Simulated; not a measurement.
# BaSrSi4: the cost of one run

Program: an electronic-structure code. Level of theory: DFT r2SCAN, scalar-relativistic, plane waves, PAW. These are calculated values, not measurements.

**1. The system as given**

The structure is orthorhombic, space group C222_1 (No. 20). The conventional cell has a = 9.369 Å, b = 9.476 Å, c = 6.671 Å, α = 90.00°, β = 90.00°, γ = 90.00°. Ba (site symmetry 2) has 8 Si at 3.33 to 3.43 Å as nearest neighbours. Sr (site symmetry 2) has 8 Si at 3.28 to 3.37 Å as nearest neighbours. Si (site symmetry 1) is surrounded by 3 Si at 2.41 to 2.43 Å and 2 Sr at 3.28 to 3.32 Å and 2 Ba at 3.33 to 3.43 Å. Si (site symmetry 1) has 3 Si at 2.43 to 2.45 Å and 2 Sr at 3.36 to 3.37 Å and 2 Ba at 3.38 to 3.40 Å as nearest neighbours.

Structure file:

```
Ba Sr Si
1.0
     4.68437   -4.73778    0.00000
     4.68437    4.73778    0.00000
     0.00000    0.00000    6.67072
Ba Sr Si
2 2 8
Direct
  0.12549 0.87451 0.75000
  0.87451 0.12549 0.25000
  0.37555 0.37555 0.00000
  0.62445 0.62445 0.50000
  0.42205 0.17627 0.45310
  0.57795 0.82373 0.95310
  0.08241 0.66298 0.29089
  0.91759 0.33702 0.79088
  0.82373 0.57795 0.04690
  0.66298 0.08241 0.70912
  0.17627 0.42205 0.54690
  0.33702 0.91759 0.20911
```

The structure comes from the Materials Project (structure only).

**2. A single atom displaced**

Against the listed cell: atom 7 (Si) moved by 0.09 Å.

The input, input.yaml:

```yaml
crystal:
  lattice:
    - [4.68437, -4.73778, 0.0]
    - [4.68437, 4.73778, 0.0]
    - [0.0, 0.0, 6.670715]
  atoms:
    - { symbol: Ba, position: [0.125489, 0.874511, 0.75] }
    - { symbol: Ba, position: [0.874511, 0.125489, 0.25] }
    - { symbol: Sr, position: [0.375549, 0.375549, 0.0] }
    - { symbol: Sr, position: [0.624451, 0.624451, 0.5] }
    - { symbol: Si, position: [0.422051, 0.176265, 0.453099] }
    - { symbol: Si, position: [0.577949, 0.823735, 0.953099] }
    - { symbol: Si, position: [0.0920184145, 0.6725844145, 0.290885] }
    - { symbol: Si, position: [0.917588, 0.337022, 0.790885] }
    - { symbol: Si, position: [0.823735, 0.577949, 0.046901] }
    - { symbol: Si, position: [0.662978, 0.082412, 0.709115] }
    - { symbol: Si, position: [0.176265, 0.422051, 0.546901] }
    - { symbol: Si, position: [0.337022, 0.917588, 0.209115] }
basis:
  ecutwfc: 500
kpoints:
  mp_grid: { grid: [6, 6, 6] }
hamiltonian:
  xc: r2scan
scf:
  occupations: { method: gaussian, width: 0.1 }
output:
  forces: true
  stress: true
  eigenvalues: true
```

On the command line:

```bash
dft run input.yaml --threads 2 --pin off --max-ram 3584MiB --backend cpu --events-out ev --progress --plain --runs-dir out
```

Q: Estimate wall time and peak memory on 2 threads of Intel Xeon 6975P-C (Granite Rapids), shared host.

About 81 s, with a peak of 1.9 GiB.
